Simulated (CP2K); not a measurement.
# BNH3F3 (SMILES [NH3+][B-](F)(F)F) at PBE/DZVP-MOLOPT-SR-GTH (core potential), part 2 of 2

CP2K 2026.2. The steps go on from the part before.

### 3 The distorted shape, same level

Input file molecule.inp:

```
&GLOBAL
    PROJECT_NAME molecule
    RUN_TYPE ENERGY
    PRINT_LEVEL MEDIUM
&END GLOBAL

&FORCE_EVAL
    METHOD Quickstep
    &DFT
        BASIS_SET_FILE_NAME BASIS_MOLOPT
        POTENTIAL_FILE_NAME GTH_POTENTIALS
        CHARGE 0
        MULTIPLICITY 1
        &QS
            METHOD GPW
            EPS_DEFAULT 1.0E-10
        &END QS
        # plane-wave cutoff in Ry
        &MGRID
            CUTOFF 400
            REL_CUTOFF 50
            NGRIDS 4
        &END MGRID
        &POISSON
            PERIODIC NONE
            POISSON_SOLVER MULTIPOLE
        &END POISSON
        # SCF settings
        &SCF
            SCF_GUESS ATOMIC
            EPS_SCF 1.0E-06
            MAX_SCF 150
            ADDED_MOS 10
            &DIAGONALIZATION
                ALGORITHM STANDARD
            &END DIAGONALIZATION
            &MIXING
                METHOD DIRECT_P_MIXING
                ALPHA 0.4
            &END MIXING
        &END SCF
        # functional
        &XC
            &XC_FUNCTIONAL PBE
            &END XC_FUNCTIONAL
        &END XC
        # extra output
        &PRINT
            &MOMENTS
                PERIODIC F
                REFERENCE COM
                MAX_MOMENT 1
            &END MOMENTS
            &MO ON
                ENERGIES T
                OCCUPATION_NUMBERS T
                NDIGITS 6
                &EACH
                    QS_SCF 0
                &END EACH
                ADD_LAST NUMERIC
            &END MO
            &HIRSHFELD OFF
            &END HIRSHFELD
        &END PRINT
    &END DFT
    # atoms, cell and kinds
    &SUBSYS
        &CELL
            ABC [angstrom] 9.8 9.3 10.9
            PERIODIC NONE
        &END CELL
        &COORD
            N     -0.898177    -0.249988    -0.035060
            B      0.135123    -0.158888    -1.348860
            F      1.124723    -1.057988    -1.058860
            F     -0.647777    -0.509688    -2.414660
            F      0.547223     1.145712    -1.360160
            H     -1.676677     0.389712    -0.158760
            H     -0.006300     0.194600     1.496700
            H     -1.260677    -1.193688     0.058540
        &END COORD
        &TOPOLOGY
            &CENTER_COORDINATES
            &END CENTER_COORDINATES
        &END TOPOLOGY
        &KIND N
            BASIS_SET DZVP-MOLOPT-SR-GTH-q5
            POTENTIAL GTH-PBE-q5
        &END KIND
        &KIND B
            BASIS_SET DZVP-MOLOPT-SR-GTH-q3
            POTENTIAL GTH-PBE-q3
        &END KIND
        &KIND F
            BASIS_SET DZVP-MOLOPT-SR-GTH-q7
            POTENTIAL GTH-PBE-q7
        &END KIND
        &KIND H
            BASIS_SET DZVP-MOLOPT-SR-GTH-q1
            POTENTIAL GTH-PBE-q1
        &END KIND
    &END SUBSYS
&END FORCE_EVAL
```

On the command line:

```sh
$ OMP_NUM_THREADS=1 cp2k.psmp -i molecule.inp -o molecule.out
```

The program printed:

```text
CP2K| version string:                                       CP2K version 2026.2
 CP2K| Input file name                                              molecule.inp

 GLOBAL| Basis set file name                                        BASIS_MOLOPT
 GLOBAL| Potential file name                                      GTH_POTENTIALS
 GLOBAL| Coordinate file name                                      __STD_INPUT__
 GLOBAL| Method name                                                        CP2K
 GLOBAL| Project name                                                   molecule
 GLOBAL| Run type                                                         ENERGY
 GLOBAL| FFT library                                                       FFTW3
 GLOBAL| Diagonalization library                                       ScaLAPACK
 GLOBAL| Global print level                                               MEDIUM
 GLOBAL| Total number of message passing processes                             1
 GLOBAL| Number of threads for this process                                    1
 GLOBAL| CPU model name                                 Intel(R) Xeon(R) 6975P-C

 CELL| Volume [angstrom^3]:                                           993.426000
 CELL| Vector a [angstrom]:       9.800     0.000     0.000   |a| =     9.800000
 CELL| Vector b [angstrom]:       0.000     9.300     0.000   |b| =     9.300000
 CELL| Vector c [angstrom]:       0.000     0.000    10.900   |c| =    10.900000
 CELL| Angle (b,c), alpha [degree]:                                    90.000000
 CELL| Angle (a,c), beta  [degree]:                                    90.000000
 CELL| Angle (a,b), gamma [degree]:                                    90.000000
 CELL| Numerically orthorhombic:                                             YES
 CELL| Periodicity                                                          NONE

 GENERATE|  Preliminary Number of Bonds generated:                             0
 GENERATE|  Achieved consistency in connectivity generation.

 PW_GRID| Information for grid number                                          1
 PW_GRID| Cutoff [a.u.]                                                     26.8
 PW_GRID| spherical cutoff:                                                   NO
 PW_GRID|   Bounds   1              0      49                Points:          50
 PW_GRID|   Bounds   2              0      49                Points:          50
 PW_GRID|   Bounds   3              0      49                Points:          50
 PW_GRID| Volume element (a.u.^3)  0.5363E-01     Volume (a.u.^3)      6703.9710
 PW_GRID| Grid span                                                    HALFSPACE

 DFT| Spin restricted Kohn-Sham (RKS) calculation                            RKS
 DFT| Multiplicity                                                             1
 DFT| Number of spin states                                                    1
 DFT| Charge                                                                   0
 DFT| Self-interaction correction (SIC)                                       NO
 DFT| Cutoffs: density                                              1.000000E-10
 DFT|          gradient                                             1.000000E-10
 DFT|          tau                                                  1.000000E-10
 DFT|          cutoff_smoothing_range                               0.000000E+00
 DFT| XC density smoothing                                                  NONE
 DFT| XC derivatives                                                          PW

 FUNCTIONAL| PBE:

 QS| Method:                                                                 GPW
 QS| Density plane wave grid type                        NON-SPHERICAL FULLSPACE
 QS| Number of grid levels:                                                    4
 QS| Density cutoff [a.u.]:                                                200.0
 QS| Multi grid cutoff [a.u.]: 1) grid level                               200.0
 QS|                           2) grid level                                66.7
 QS|                           3) grid level                                22.2
 QS|                           4) grid level                                 7.4
 QS| Grid level progression factor:                                          3.0
 QS| Relative density cutoff [a.u.]:                                        25.0
 QS| Interaction thresholds: eps_pgf_orb:                                1.0E-05
 QS|                         eps_filter_matrix:                          0.0E+00
 QS|                         eps_core_charge:                            1.0E-12
 QS|                         eps_rho_gspace:                             1.0E-10
 QS|                         eps_rho_rspace:                             1.0E-10
 QS|                         eps_gvg_rspace:                             1.0E-05
 QS|                         eps_ppl:                                    1.0E-02
 QS|                         eps_ppnl:                                   1.0E-07

 ATOMIC KIND INFORMATION

  1. Atomic kind: N                                     Number of atoms:       1

     Orbital Basis Set                                     DZVP-MOLOPT-SR-GTH-q5

       Number of orbital shell sets:                                           1
       Number of orbital shells:                                               5
       Number of primitive Cartesian functions:                                5
[... 147 lines left out ...]
  Step     Update method      Time    Convergence         Total energy    Change
[... 1 line left out ...]
  Decoupling Energy:                                               0.0000040529
[... 1 line left out ...]
  Decoupling Energy:                                               0.0005882087
[... 1 line left out ...]
  Decoupling Energy:                                               0.0008459011
[... 1 line left out ...]
  Decoupling Energy:                                               0.0012276461
[... 1 line left out ...]
  Decoupling Energy:                                               0.0012244918
[... 1 line left out ...]
  Decoupling Energy:                                               0.0013908202
[... 1 line left out ...]
  Decoupling Energy:                                               0.0013366008
[... 1 line left out ...]
  Decoupling Energy:                                               0.0014234512
[... 1 line left out ...]
  Decoupling Energy:                                               0.0013744646
[... 1 line left out ...]
  Decoupling Energy:                                               0.0014103702
[... 1 line left out ...]
  Decoupling Energy:                                               0.0014107375
[... 1 line left out ...]
  Decoupling Energy:                                               0.0014108238
[... 1 line left out ...]
  Decoupling Energy:                                               0.0014107450
[... 1 line left out ...]
  Decoupling Energy:                                               0.0014107695
[... 1 line left out ...]
  Decoupling Energy:                                               0.0014107802
[... 1 line left out ...]
  Decoupling Energy:                                               0.0014107629
[... 2 lines left out ...]
  *** SCF run converged in    16 steps ***

  Electronic density on regular grids:        -31.9999999480        0.0000000520
  Core density on regular grids:               31.9999999987       -0.0000000013
  Total charge density on r-space grids:        0.0000000507
  Total charge density g-space grids:           0.0000000507

  Overlap energy of the core charge distribution:               0.00000114980339
  Self energy of the core charge distribution:               -228.07877786713715
  Core Hamiltonian energy:                                     65.22515276260089
  Hartree energy:                                              94.15448745980423
  Exchange-correlation energy:                                -18.65710378351471

  Total energy:                                               -87.35624027844335

 MO| EIGENVALUES AND OCCUPATION NUMBERS
 MO|
 MO|  Index      Eigenvalue [a.u.]        Eigenvalue [eV]             Occupation
 MO|      1              -1.089171             -29.637856               2.000000
 MO|      2              -1.050604             -28.588381               2.000000
 MO|      3              -1.044223             -28.414744               2.000000
[... 22 lines of this table left out ...]
 MO|     26               0.288712               7.856266               0.000000
 MO| Sum:                                                              32.000000
 MO| E(Fermi):           -0.291160 a.u.         -7.922865 eV
 MO| Band gap:            0.109496 a.u.          2.979529 eV

 !-----------------------------------------------------------------------------!
                     Mulliken Population Analysis

 #  Atom  Element  Kind  Atomic population                           Net charge
       1     N        1          5.293795                             -0.293795
       2     B        2          2.575084                              0.424916
       3     F        3          7.276196                             -0.276196
[... 4 lines of this table left out ...]
       8     H        4          0.842161                              0.157839
 # Total charge                             32.000000                  0.000000

 !-----------------------------------------------------------------------------!

 ELECTRIC/MAGNETIC MOMENTS
  Reference Point [Bohr]              9.90081432      8.52404821      8.81639571
  Charges
    Electronic=    -32.00000000    Core=    32.00000000    Total=     0.00000000
  Dipoles are based on the traditional operator.
  Dipole moment [Debye]
    X= -0.3237204E+01 Y= -0.1088498E+00 Z=  0.5424641E+01  Total=      6.3180749

 ENERGY| Total FORCE_EVAL ( QS ) energy [hartree]            -87.356240278443352

 MEMORY| Estimated peak process memory [MiB]                                 869

 -------------------------------------------------------------------------------
 ----                             MULTIGRID INFO                            ----
 -------------------------------------------------------------------------------
 count for grid        1:          17732          cutoff [a.u.]          200.00
 count for grid        2:           7161          cutoff [a.u.]           66.67
 count for grid        3:           4172          cutoff [a.u.]           22.22
 count for grid        4:            904          cutoff [a.u.]            7.41
 total gridlevel count  :          29969

 -------------------------------------------------------------------------------
 -                                                                             -
 -                                T I M I N G                                  -
 -                                                                             -
 -------------------------------------------------------------------------------
 SUBROUTINE                       CALLS  ASD         SELF TIME        TOTAL TIME
                                MAXIMUM       AVERAGE  MAXIMUM  AVERAGE  MAXIMUM
 CP2K                                 1  1.0    0.095    0.095   20.940   20.940
 qs_energies                          1  2.0    0.000    0.000   20.420   20.420
 scf_env_do_scf                       1  3.0    0.000    0.000   20.061   20.061
 scf_env_do_scf_inner_loop           16  4.0    0.001    0.001   20.061   20.061
 qs_ks_update_qs_env                 16  5.0    0.000    0.000   17.123   17.123
 rebuild_ks_matrix                   16  6.0    0.000    0.000   17.122   17.122
 qs_ks_build_kohn_sham_matrix        16  7.0    0.003    0.003   17.122   17.122
 qs_vxc_create                       16  8.0    0.001    0.001   12.478   12.478
 xc_vxc_pw_create                    16  9.0    0.295    0.295   12.477   12.477
 fft_wrap_pw1pw2                    278 10.3    0.004    0.004   10.490   10.490
 fft_wrap_pw1pw2_200                179 11.8    0.340    0.340   10.102   10.102
 xc_rho_set_and_dset_create          16 10.0    0.289    0.289    7.411    7.411
 xc_pw_derive                        96 11.0    0.001    0.001    6.546    6.546
 fft3d_s                            279 12.3    5.005    5.005    5.022    5.022
 xc_pw_divergence                    16 10.0    0.001    0.001    4.682    4.682
 -------------------------------------------------------------------------------

 -------------------------------------------------------------------------------
```

Run time: 23 s. Hardware: 1 thread of Intel Xeon 6975P-C (Granite Rapids), shared host; peak memory 0.84 GiB.

### 4 What came out

What follows sums up all 2 parts.

At PBE/DZVP-MOLOPT-SR-GTH (core potential):

```
                                                         quantity         value
                                        first shape: total energy  -87.49123 Eh
                                       first shape: dipole moment        6.08 D
                                         first shape: HOMO energy      -8.04 eV
                                         first shape: LUMO energy       1.10 eV
                                       first shape: HOMO–LUMO gap       9.14 eV
                                    distorted shape: total energy  -87.35624 Eh
                                   distorted shape: dipole moment        6.32 D
                                     distorted shape: HOMO energy      -7.92 eV
                                     distorted shape: LUMO energy      -4.94 eV
                                   distorted shape: HOMO–LUMO gap       2.98 eV
energy change with the N1–H7 bond stretched from 1.015 to 1.827 Å      3.673 eV
```

**Reading.** With the N1–H7 bond stretched from 1.015 to 1.827 Å the energy rises by 3.67 eV (354 kJ/mol). The first shape isn't relaxed at this level, so the change isn't measured from a minimum.
